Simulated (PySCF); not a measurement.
# NiF₆ (-2): ligand-field states, spin distribution, part 2 of 3

PySCF 2.14.0. Atoms count from 0. The steps go on from the part before.

## Step 5: Spin distribution: unrestricted DFT, spin states

Job settings and geometry (Å):

```
{"job": {"kind": "spin", "xc": "TPSSh"}, "charge": -2, "metal": "Ni", "open_shell": "d6"}
Ni     0.000000     0.000000     0.000000
F      0.000000    -0.000000     1.858301
F     -0.000000     0.000000    -1.858301
F      1.858301    -0.000000    -0.000000
F     -1.858301     0.000000     0.000000
F     -0.000000     1.858301     0.000000
F      0.000000    -1.858301    -0.000000
```

Method: unrestricted DFT energies of the spin multiplicities at one geometry, beside CASSCF and NEVPT2 of the metal shell.

The log of the run:

```text
multiplicity 5
final grid: 82664 points
cycle   1  E = -2118.1047366384  dE =  1.800e+00  |g| = 2.748e+00  |ddm| = 1.527e+00
cycle   2  E = -2092.1006341809  dE =  2.600e+01  |g| = 7.094e+00  |ddm| = 1.223e+01
cycle   3  E = -2118.2022580973  dE = -2.610e+01  |g| = 2.612e+00  |ddm| = 1.223e+01
cycle   4  E = -2118.4178402528  dE = -2.156e-01  |g| = 2.306e+00  |ddm| = 1.298e+00
cycle   5  E = -2119.7408657869  dE = -1.323e+00  |g| = 9.027e-01  |ddm| = 1.617e+00
cycle   6  E = -2119.5190396724  dE =  2.218e-01  |g| = 1.331e+00  |ddm| = 9.309e-01
cycle   7  E = -2119.7888800299  dE = -2.698e-01  |g| = 9.418e-01  |ddm| = 2.303e-01
cycle   8  E = -2119.9140815987  dE = -1.252e-01  |g| = 6.422e-01  |ddm| = 1.408e-01
cycle   9  E = -2119.9799896892  dE = -6.591e-02  |g| = 4.034e-01  |ddm| = 1.663e-01
cycle  10  E = -2120.0157996190  dE = -3.581e-02  |g| = 1.606e-01  |ddm| = 1.429e-01
cycle  11  E = -2120.0215270258  dE = -5.727e-03  |g| = 4.428e-02  |ddm| = 5.175e-02
cycle  12  E = -2120.0220173946  dE = -4.904e-04  |g| = 6.372e-03  |ddm| = 2.258e-02
cycle  13  E = -2120.0220263497  dE = -8.955e-06  |g| = 4.666e-03  |ddm| = 4.542e-03
cycle  14  E = -2120.0220326239  dE = -6.274e-06  |g| = 4.226e-04  |ddm| = 2.606e-03
cycle  15  E = -2120.0220329900  dE = -3.661e-07  |g| = 4.773e-04  |ddm| = 1.789e-03
converged SCF energy = -2120.0220329900
multiplicity 3
final grid: 82664 points
cycle   1  E = -2119.8340945934  dE =  9.623e-02  |g| = 8.965e-01  |ddm| = 8.373e-01
cycle   2  E = -2113.2574899268  dE =  6.577e+00  |g| = 4.428e+00  |ddm| = 7.166e+00
cycle   3  E = -2119.9737471171  dE = -6.716e+00  |g| = 4.527e-01  |ddm| = 7.147e+00
cycle   4  E = -2119.9446532711  dE =  2.909e-02  |g| = 5.116e-01  |ddm| = 8.292e-01
cycle   5  E = -2120.0333009273  dE = -8.865e-02  |g| = 1.729e-01  |ddm| = 5.989e-01
cycle   6  E = -2120.0434647773  dE = -1.016e-02  |g| = 5.898e-02  |ddm| = 1.809e-01
cycle   7  E = -2120.0441569926  dE = -6.922e-04  |g| = 5.238e-02  |ddm| = 5.689e-02
cycle   8  E = -2120.0447663559  dE = -6.094e-04  |g| = 2.911e-02  |ddm| = 1.965e-02
cycle   9  E = -2120.0452045133  dE = -4.382e-04  |g| = 5.264e-03  |ddm| = 4.358e-02
cycle  10  E = -2120.0453347573  dE = -1.302e-04  |g| = 6.098e-03  |ddm| = 2.743e-02
cycle  11  E = -2120.0455460882  dE = -2.113e-04  |g| = 3.670e-03  |ddm| = 4.732e-02
cycle  12  E = -2120.0457397764  dE = -1.937e-04  |g| = 4.307e-03  |ddm| = 4.917e-02
cycle  13  E = -2120.0457270809  dE =  1.270e-05  |g| = 3.500e-03  |ddm| = 3.797e-03
cycle  14  E = -2120.0458586354  dE = -1.316e-04  |g| = 3.542e-03  |ddm| = 3.546e-02
cycle  15  E = -2120.0459208811  dE = -6.225e-05  |g| = 3.429e-03  |ddm| = 1.671e-02
cycle  16  E = -2120.0460063872  dE = -8.551e-05  |g| = 3.503e-03  |ddm| = 2.327e-02
cycle  17  E = -2120.0461114843  dE = -1.051e-04  |g| = 3.558e-03  |ddm| = 2.986e-02
cycle  18  E = -2120.0466351430  dE = -5.237e-04  |g| = 5.598e-03  |ddm| = 1.675e-01
cycle  19  E = -2120.0466132012  dE =  2.194e-05  |g| = 4.079e-03  |ddm| = 1.463e-02
cycle  20  E = -2120.0468617001  dE = -2.485e-04  |g| = 1.482e-02  |ddm| = 2.424e-01
cycle  21  E = -2120.0465265276  dE =  3.352e-04  |g| = 4.772e-03  |ddm| = 2.749e-01
cycle  22  E = -2120.0469224364  dE = -3.959e-04  |g| = 1.134e-02  |ddm| = 2.359e-01
cycle  23  E = -2120.0468642289  dE =  5.821e-05  |g| = 2.799e-03  |ddm| = 1.061e-01
cycle  24  E = -2120.0468832043  dE = -1.898e-05  |g| = 6.944e-03  |ddm| = 2.850e-02
cycle  25  E = -2120.0469944088  dE = -1.112e-04  |g| = 1.819e-03  |ddm| = 6.888e-02
cycle  26  E = -2120.0470311712  dE = -3.676e-05  |g| = 2.868e-03  |ddm| = 4.782e-02
cycle  27  E = -2120.0470385440  dE = -7.373e-06  |g| = 1.182e-03  |ddm| = 5.457e-03
cycle  28  E = -2120.0470561103  dE = -1.757e-05  |g| = 9.770e-04  |ddm| = 2.105e-02
cycle  29  E = -2120.0470608682  dE = -4.758e-06  |g| = 1.011e-03  |ddm| = 7.586e-03
cycle  30  E = -2120.0470792794  dE = -1.841e-05  |g| = 1.449e-03  |ddm| = 4.453e-02
cycle  31  E = -2120.0470813991  dE = -2.120e-06  |g| = 2.477e-04  |ddm| = 8.990e-03
cycle  32  E = -2120.0470817429  dE = -3.438e-07  |g| = 3.206e-04  |ddm| = 3.838e-03
converged SCF energy = -2120.0470817429
multiplicity 1
final grid: 82664 points
cycle   1  E = -2119.9634572278  dE =  3.041e-02  |g| = 8.045e-01  |ddm| = 4.877e-01
cycle   2  E = -2116.9625723534  dE =  3.001e+00  |g| = 3.813e+00  |ddm| = 1.367e+00
cycle   3  E = -2120.0835710449  dE = -3.121e+00  |g| = 1.486e-01  |ddm| = 1.217e+00
cycle   4  E = -2120.0868897297  dE = -3.319e-03  |g| = 8.518e-02  |ddm| = 9.624e-02
cycle   5  E = -2120.0881796430  dE = -1.290e-03  |g| = 4.483e-02  |ddm| = 4.147e-02
cycle   6  E = -2120.0886883422  dE = -5.087e-04  |g| = 8.614e-04  |ddm| = 1.704e-02
cycle   7  E = -2120.0886882582  dE =  8.398e-08  |g| = 1.011e-03  |ddm| = 2.351e-04
cycle   8  E = -2120.0886884785  dE = -2.203e-07  |g| = 1.430e-04  |ddm| = 2.765e-04
converged SCF energy = -2120.0886884785
```

It took 78 s on 1 thread of Arm Neoverse V1, shared host; peak memory 0.64 GiB.

## Step 6: Spin distribution: unrestricted DFT, spin states

Settings changed since step 5:

```diff
@@ -1,2 +1,2 @@
-{"job": {"kind": "spin", "xc": "TPSSh"}, "charge": -2, "metal": "Ni", "open_shell": "d6"}
+{"job": {"kind": "spin", "xc": "B3LYP"}, "charge": -2, "metal": "Ni", "open_shell": "d6"}
 Ni     0.000000     0.000000     0.000000
```

Method: unrestricted DFT energies of the spin multiplicities at one geometry, beside CASSCF and NEVPT2 of the metal shell.

The log of the run:

```text
multiplicity 5
final grid: 82664 points
cycle   1  E = -2119.1982733580  dE =  7.687e-01  |g| = 1.971e+00  |ddm| = 1.064e+00
cycle   2  E = -2095.4926985071  dE =  2.371e+01  |g| = 6.377e+00  |ddm| = 1.212e+01
cycle   3  E = -2117.8898629152  dE = -2.240e+01  |g| = 2.895e+00  |ddm| = 1.217e+01
cycle   4  E = -2116.2879297260  dE =  1.602e+00  |g| = 3.511e+00  |ddm| = 1.192e+00
cycle   5  E = -2117.5626991138  dE = -1.275e+00  |g| = 3.081e+00  |ddm| = 1.039e+00
cycle   6  E = -2116.4149560403  dE =  1.148e+00  |g| = 3.453e+00  |ddm| = 1.431e+00
cycle   7  E = -2116.6725415964  dE = -2.576e-01  |g| = 3.397e+00  |ddm| = 3.190e-01
cycle   8  E = -2116.6290143372  dE =  4.353e-02  |g| = 3.406e+00  |ddm| = 5.143e-02
cycle   9  E = -2116.4848709083  dE =  1.441e-01  |g| = 3.434e+00  |ddm| = 1.907e-01
cycle  10  E = -2116.8348658553  dE = -3.500e-01  |g| = 3.425e+00  |ddm| = 1.913e+00
cycle  11  E = -2093.1602307870  dE =  2.367e+01  |g| = 6.814e+00  |ddm| = 1.257e+01
cycle  12  E = -2116.7476185176  dE = -2.359e+01  |g| = 3.300e+00  |ddm| = 1.257e+01
cycle  13  E = -2116.4660254375  dE =  2.816e-01  |g| = 3.309e+00  |ddm| = 1.644e+00
cycle  14  E = -2118.9397602630  dE = -2.474e+00  |g| = 1.933e+00  |ddm| = 1.715e+00
cycle  15  E = -2119.8808799150  dE = -9.411e-01  |g| = 8.684e-01  |ddm| = 1.278e+00
cycle  16  E = -2119.9247517918  dE = -4.387e-02  |g| = 7.786e-01  |ddm| = 3.826e-01
cycle  17  E = -2119.9711785252  dE = -4.643e-02  |g| = 6.277e-01  |ddm| = 2.350e-01
cycle  18  E = -2120.0363376701  dE = -6.516e-02  |g| = 3.818e-01  |ddm| = 2.097e-01
cycle  19  E = -2120.0687942383  dE = -3.246e-02  |g| = 1.338e-01  |ddm| = 2.156e-01
cycle  20  E = -2120.0725310408  dE = -3.737e-03  |g| = 9.354e-02  |ddm| = 1.080e-01
cycle  21  E = -2120.0744782012  dE = -1.947e-03  |g| = 3.927e-02  |ddm| = 4.265e-02
cycle  22  E = -2120.0747626118  dE = -2.844e-04  |g| = 1.955e-02  |ddm| = 2.297e-02
cycle  23  E = -2120.0748845973  dE = -1.220e-04  |g| = 6.545e-03  |ddm| = 1.636e-02
cycle  24  E = -2120.0749082933  dE = -2.370e-05  |g| = 2.765e-03  |ddm| = 7.775e-03
cycle  25  E = -2120.0749192138  dE = -1.092e-05  |g| = 9.300e-04  |ddm| = 6.806e-03
cycle  26  E = -2120.0749262388  dE = -7.025e-06  |g| = 9.495e-04  |ddm| = 6.216e-03
cycle  27  E = -2120.0749295420  dE = -3.303e-06  |g| = 7.443e-04  |ddm| = 3.077e-03
cycle  28  E = -2120.0749345792  dE = -5.037e-06  |g| = 7.308e-04  |ddm| = 4.755e-03
cycle  29  E = -2120.0749420217  dE = -7.442e-06  |g| = 7.291e-04  |ddm| = 7.067e-03
cycle  30  E = -2120.0749438868  dE = -1.865e-06  |g| = 7.320e-04  |ddm| = 1.891e-03
cycle  31  E = -2120.0749794345  dE = -3.555e-05  |g| = 7.700e-04  |ddm| = 3.574e-02
cycle  32  E = -2120.0749844866  dE = -5.052e-06  |g| = 6.882e-04  |ddm| = 5.326e-03
cycle  33  E = -2120.0750102222  dE = -2.574e-05  |g| = 7.708e-04  |ddm| = 2.886e-02
cycle  34  E = -2120.0750308729  dE = -2.065e-05  |g| = 6.908e-04  |ddm| = 2.542e-02
cycle  35  E = -2120.0750522582  dE = -2.139e-05  |g| = 6.335e-04  |ddm| = 2.977e-02
cycle  36  E = -2120.0750564386  dE = -4.180e-06  |g| = 5.421e-04  |ddm| = 6.156e-03
cycle  37  E = -2120.0750793030  dE = -2.286e-05  |g| = 1.106e-03  |ddm| = 4.118e-02
cycle  38  E = -2120.0750820745  dE = -2.772e-06  |g| = 1.871e-03  |ddm| = 8.831e-03
cycle  39  E = -2120.0750862230  dE = -4.148e-06  |g| = 5.377e-04  |ddm| = 4.835e-03
cycle  40  E = -2120.0750975359  dE = -1.131e-05  |g| = 6.577e-04  |ddm| = 2.734e-02
SCF not converged, last energy = -2120.0750975359
restart with level shift 0.25
final grid: 82664 points
cycle   1  E = -2120.0001479340  dE = -3.321e-02  |g| = 6.094e-01  |ddm| = 5.169e-01
cycle   2  E = -2119.7371018837  dE =  2.630e-01  |g| = 1.325e+00  |ddm| = 6.056e-01
cycle   3  E = -2120.0430011377  dE = -3.059e-01  |g| = 3.164e-01  |ddm| = 2.938e-01
cycle   4  E = -2120.0733009358  dE = -3.030e-02  |g| = 4.196e-02  |ddm| = 1.339e-01
cycle   5  E = -2120.0743951735  dE = -1.094e-03  |g| = 3.628e-02  |ddm| = 4.388e-02
cycle   6  E = -2120.0747975892  dE = -4.024e-04  |g| = 1.337e-02  |ddm| = 2.295e-02
cycle   7  E = -2120.0749277999  dE = -1.302e-04  |g| = 3.866e-03  |ddm| = 1.347e-02
cycle   8  E = -2120.0749932943  dE = -6.549e-05  |g| = 3.206e-03  |ddm| = 1.033e-02
cycle   9  E = -2120.0750317760  dE = -3.848e-05  |g| = 2.690e-03  |ddm| = 8.009e-03
cycle  10  E = -2120.0750588890  dE = -2.711e-05  |g| = 2.057e-03  |ddm| = 7.634e-03
cycle  11  E = -2120.0750718506  dE = -1.296e-05  |g| = 1.250e-03  |ddm| = 4.728e-03
cycle  12  E = -2120.0750810206  dE = -9.170e-06  |g| = 1.746e-03  |ddm| = 5.067e-03
cycle  13  E = -2120.0750867026  dE = -5.682e-06  |g| = 1.608e-03  |ddm| = 3.875e-03
cycle  14  E = -2120.0750904673  dE = -3.765e-06  |g| = 1.027e-03  |ddm| = 2.900e-03
cycle  15  E = -2120.0750929553  dE = -2.488e-06  |g| = 1.072e-03  |ddm| = 2.641e-03
cycle  16  E = -2120.0750945003  dE = -1.545e-06  |g| = 7.463e-04  |ddm| = 1.716e-03
cycle  17  E = -2120.0750956957  dE = -1.195e-06  |g| = 1.122e-03  |ddm| = 2.271e-03
cycle  18  E = -2120.0750965985  dE = -9.029e-07  |g| = 8.858e-04  |ddm| = 1.435e-03
level shift removed, Fock matrix diagonalised once more
converged SCF energy = -2120.0750965985
multiplicity 3
final grid: 82664 points
cycle   1  E = -2120.0331973983  dE = -4.573e-02  |g| = 4.704e-01  |ddm| = 6.258e-01
cycle   2  E = -2119.3230637738  dE =  7.101e-01  |g| = 1.801e+00  |ddm| = 8.377e-01
cycle   3  E = -2120.0857318509  dE = -7.627e-01  |g| = 1.494e-01  |ddm| = 6.132e-01
cycle   4  E = -2120.0913780389  dE = -5.646e-03  |g| = 8.730e-02  |ddm| = 1.376e-01
cycle   5  E = -2120.0940649686  dE = -2.687e-03  |g| = 2.661e-02  |ddm| = 5.934e-02
cycle   6  E = -2120.0946186729  dE = -5.537e-04  |g| = 2.078e-02  |ddm| = 4.181e-02
cycle   7  E = -2120.0952233686  dE = -6.047e-04  |g| = 9.882e-03  |ddm| = 4.479e-02
cycle   8  E = -2120.0957210515  dE = -4.977e-04  |g| = 1.269e-02  |ddm| = 5.481e-02
cycle   9  E = -2120.0961302243  dE = -4.092e-04  |g| = 7.846e-03  |ddm| = 4.880e-02
cycle  10  E = -2120.0965776627  dE = -4.474e-04  |g| = 8.070e-03  |ddm| = 6.104e-02
cycle  11  E = -2120.0967636637  dE = -1.860e-04  |g| = 5.023e-03  |ddm| = 2.741e-02
cycle  12  E = -2120.0971109933  dE = -3.473e-04  |g| = 4.734e-03  |ddm| = 5.285e-02
cycle  13  E = -2120.0974957762  dE = -3.848e-04  |g| = 4.289e-03  |ddm| = 6.238e-02
cycle  14  E = -2120.0979228605  dE = -4.271e-04  |g| = 4.773e-03  |ddm| = 7.624e-02
cycle  15  E = -2120.0981785939  dE = -2.557e-04  |g| = 4.487e-03  |ddm| = 5.597e-02
cycle  16  E = -2120.0986750437  dE = -4.964e-04  |g| = 1.418e-02  |ddm| = 1.788e-01
cycle  17  E = -2120.0986653731  dE =  9.671e-06  |g| = 5.070e-03  |ddm| = 4.635e-02
cycle  18  E = -2120.0987360146  dE = -7.064e-05  |g| = 2.299e-03  |ddm| = 3.321e-02
cycle  19  E = -2120.0988059508  dE = -6.994e-05  |g| = 6.916e-03  |ddm| = 7.678e-02
cycle  20  E = -2120.0987836428  dE =  2.231e-05  |g| = 4.165e-03  |ddm| = 5.500e-02
cycle  21  E = -2120.0988353875  dE = -5.174e-05  |g| = 2.780e-03  |ddm| = 6.002e-02
cycle  22  E = -2120.0988357745  dE = -3.870e-07  |g| = 3.153e-03  |ddm| = 2.207e-02
cycle  23  E = -2120.0988495260  dE = -1.375e-05  |g| = 8.780e-04  |ddm| = 2.694e-02
cycle  24  E = -2120.0988532542  dE = -3.728e-06  |g| = 4.416e-04  |ddm| = 6.569e-03
cycle  25  E = -2120.0988569689  dE = -3.715e-06  |g| = 5.850e-04  |ddm| = 1.151e-02
cycle  26  E = -2120.0988584405  dE = -1.472e-06  |g| = 2.473e-04  |ddm| = 7.818e-03
cycle  27  E = -2120.0988585641  dE = -1.236e-07  |g| = 9.313e-05  |ddm| = 2.061e-03
converged SCF energy = -2120.0988585641
multiplicity 1
final grid: 82664 points
cycle   1  E = -2120.0007199393  dE =  4.719e-02  |g| = 8.228e-01  |ddm| = 4.937e-01
cycle   2  E = -2117.1936665295  dE =  2.807e+00  |g| = 3.733e+00  |ddm| = 1.356e+00
cycle   3  E = -2120.1368723031  dE = -2.943e+00  |g| = 9.016e-02  |ddm| = 1.150e+00
cycle   4  E = -2120.1376856305  dE = -8.133e-04  |g| = 6.890e-02  |ddm| = 8.357e-02
cycle   5  E = -2120.1388868264  dE = -1.201e-03  |g| = 2.953e-02  |ddm| = 4.232e-02
cycle   6  E = -2120.1390986211  dE = -2.118e-04  |g| = 2.753e-03  |ddm| = 1.045e-02
cycle   7  E = -2120.1390999188  dE = -1.298e-06  |g| = 1.105e-03  |ddm| = 6.037e-04
cycle   8  E = -2120.1391001812  dE = -2.624e-07  |g| = 1.415e-04  |ddm| = 3.134e-04
converged SCF energy = -2120.1391001812
```

Run time: 82 s. Hardware: 1 thread of Arm Neoverse V1, shared host; peak memory 0.7 GiB.

## Step 7: Spin distribution: unrestricted DFT, spin states

Settings changed since step 6:

```diff
@@ -1,2 +1,2 @@
-{"job": {"kind": "spin", "xc": "B3LYP"}, "charge": -2, "metal": "Ni", "open_shell": "d6"}
+{"job": {"kind": "spin", "xc": "PBE0"}, "charge": -2, "metal": "Ni", "open_shell": "d6"}
 Ni     0.000000     0.000000     0.000000
```

Level: unrestricted DFT energies of the spin multiplicities at one geometry, beside CASSCF and NEVPT2 of the metal shell.

The log of the run:

```text
multiplicity 5
final grid: 82664 points
cycle   1  E = -2118.7429675766  dE =  3.817e-01  |g| = 1.460e+00  |ddm| = 8.114e-01
cycle   2  E = -2110.9903581404  dE =  7.753e+00  |g| = 5.079e+00  |ddm| = 7.455e+00
cycle   3  E = -2119.1951491725  dE = -8.205e+00  |g| = 2.292e-01  |ddm| = 7.429e+00
cycle   4  E = -2119.1990986884  dE = -3.950e-03  |g| = 2.445e-01  |ddm| = 2.342e-01
cycle   5  E = -2119.2058066454  dE = -6.708e-03  |g| = 1.796e-01  |ddm| = 1.266e-01
cycle   6  E = -2119.2113414113  dE = -5.535e-03  |g| = 9.383e-02  |ddm| = 4.639e-02
cycle   7  E = -2119.2133980853  dE = -2.057e-03  |g| = 2.090e-02  |ddm| = 3.277e-02
cycle   8  E = -2119.2135389901  dE = -1.409e-04  |g| = 4.764e-03  |ddm| = 1.374e-02
cycle   9  E = -2119.2135537800  dE = -1.479e-05  |g| = 1.899e-03  |ddm| = 4.288e-03
cycle  10  E = -2119.2135740243  dE = -2.024e-05  |g| = 1.006e-03  |ddm| = 9.928e-03
cycle  11  E = -2119.2135783813  dE = -4.357e-06  |g| = 8.381e-04  |ddm| = 4.986e-03
cycle  12  E = -2119.2135797862  dE = -1.405e-06  |g| = 3.535e-04  |ddm| = 2.565e-03
cycle  13  E = -2119.2135807389  dE = -9.527e-07  |g| = 2.907e-04  |ddm| = 2.295e-03
converged SCF energy = -2119.2135807389
multiplicity 3
final grid: 82664 points
cycle   1  E = -2119.1949544321  dE = -5.827e-02  |g| = 3.267e-01  |ddm| = 5.256e-01
cycle   2  E = -2118.8546064618  dE =  3.403e-01  |g| = 1.261e+00  |ddm| = 5.934e-01
cycle   3  E = -2119.2230318937  dE = -3.684e-01  |g| = 9.666e-02  |ddm| = 4.249e-01
cycle   4  E = -2119.2260976903  dE = -3.066e-03  |g| = 5.095e-02  |ddm| = 9.154e-02
cycle   5  E = -2119.2273389884  dE = -1.241e-03  |g| = 2.724e-02  |ddm| = 4.374e-02
cycle   6  E = -2119.2282885391  dE = -9.496e-04  |g| = 1.362e-02  |ddm| = 5.561e-02
cycle   7  E = -2119.2289119919  dE = -6.235e-04  |g| = 1.203e-02  |ddm| = 4.871e-02
cycle   8  E = -2119.2295037464  dE = -5.918e-04  |g| = 1.245e-02  |ddm| = 6.253e-02
cycle   9  E = -2119.2297997971  dE = -2.961e-04  |g| = 6.176e-03  |ddm| = 3.335e-02
cycle  10  E = -2119.2302021320  dE = -4.023e-04  |g| = 8.356e-03  |ddm| = 5.697e-02
cycle  11  E = -2119.2303559037  dE = -1.538e-04  |g| = 4.366e-03  |ddm| = 2.236e-02
cycle  12  E = -2119.2306743800  dE = -3.185e-04  |g| = 4.174e-03  |ddm| = 4.752e-02
cycle  13  E = -2119.2309371005  dE = -2.627e-04  |g| = 4.260e-03  |ddm| = 4.114e-02
cycle  14  E = -2119.2311550895  dE = -2.180e-04  |g| = 4.202e-03  |ddm| = 3.524e-02
cycle  15  E = -2119.2312786794  dE = -1.236e-04  |g| = 4.058e-03  |ddm| = 2.224e-02
cycle  16  E = -2119.2319823713  dE = -7.037e-04  |g| = 5.429e-03  |ddm| = 1.312e-01
cycle  17  E = -2119.2324016859  dE = -4.193e-04  |g| = 9.735e-03  |ddm| = 1.112e-01
cycle  18  E = -2119.2319495788  dE =  4.521e-04  |g| = 6.871e-03  |ddm| = 1.129e-01
cycle  19  E = -2119.2324512758  dE = -5.017e-04  |g| = 2.515e-03  |ddm| = 1.183e-01
cycle  20  E = -2119.2326326855  dE = -1.814e-04  |g| = 2.356e-03  |ddm| = 7.595e-02
cycle  21  E = -2119.2326895145  dE = -5.683e-05  |g| = 2.229e-03  |ddm| = 2.494e-02
cycle  22  E = -2119.2326659043  dE =  2.361e-05  |g| = 5.523e-03  |ddm| = 1.807e-02
cycle  23  E = -2119.2326943148  dE = -2.841e-05  |g| = 4.142e-03  |ddm| = 1.434e-02
cycle  24  E = -2119.2327434577  dE = -4.914e-05  |g| = 1.152e-03  |ddm| = 3.785e-02
cycle  25  E = -2119.2327367929  dE =  6.665e-06  |g| = 2.663e-03  |ddm| = 2.165e-02
cycle  26  E = -2119.2327689630  dE = -3.217e-05  |g| = 7.560e-04  |ddm| = 2.854e-02
cycle  27  E = -2119.2327831210  dE = -1.416e-05  |g| = 7.668e-04  |ddm| = 2.256e-02
cycle  28  E = -2119.2327783508  dE =  4.770e-06  |g| = 6.074e-04  |ddm| = 1.040e-02
cycle  29  E = -2119.2327852765  dE = -6.926e-06  |g| = 2.615e-04  |ddm| = 1.586e-02
cycle  30  E = -2119.2327857471  dE = -4.706e-07  |g| = 2.820e-04  |ddm| = 1.454e-03
converged SCF energy = -2119.2327857471
multiplicity 1
final grid: 82664 points
cycle   1  E = -2119.1400417769  dE =  5.006e-02  |g| = 7.928e-01  |ddm| = 4.397e-01
cycle   2  E = -2116.6304160774  dE =  2.510e+00  |g| = 3.561e+00  |ddm| = 1.279e+00
cycle   3  E = -2119.2671235621  dE = -2.637e+00  |g| = 5.482e-02  |ddm| = 1.078e+00
cycle   4  E = -2119.2674279123  dE = -3.044e-04  |g| = 4.507e-02  |ddm| = 5.375e-02
cycle   5  E = -2119.2678936449  dE = -4.657e-04  |g| = 2.124e-02  |ddm| = 2.667e-02
cycle   6  E = -2119.2679985938  dE = -1.049e-04  |g| = 3.758e-03  |ddm| = 6.822e-03
cycle   7  E = -2119.2680013263  dE = -2.733e-06  |g| = 8.450e-04  |ddm| = 9.917e-04
cycle   8  E = -2119.2680014806  dE = -1.543e-07  |g| = 2.396e-05  |ddm| = 2.695e-04
converged SCF energy = -2119.2680014806
```

Wall time 46 s (1 thread of Arm Neoverse V1, shared host); peak memory 0.65 GiB.

(Part 2 of 3 ends here.)
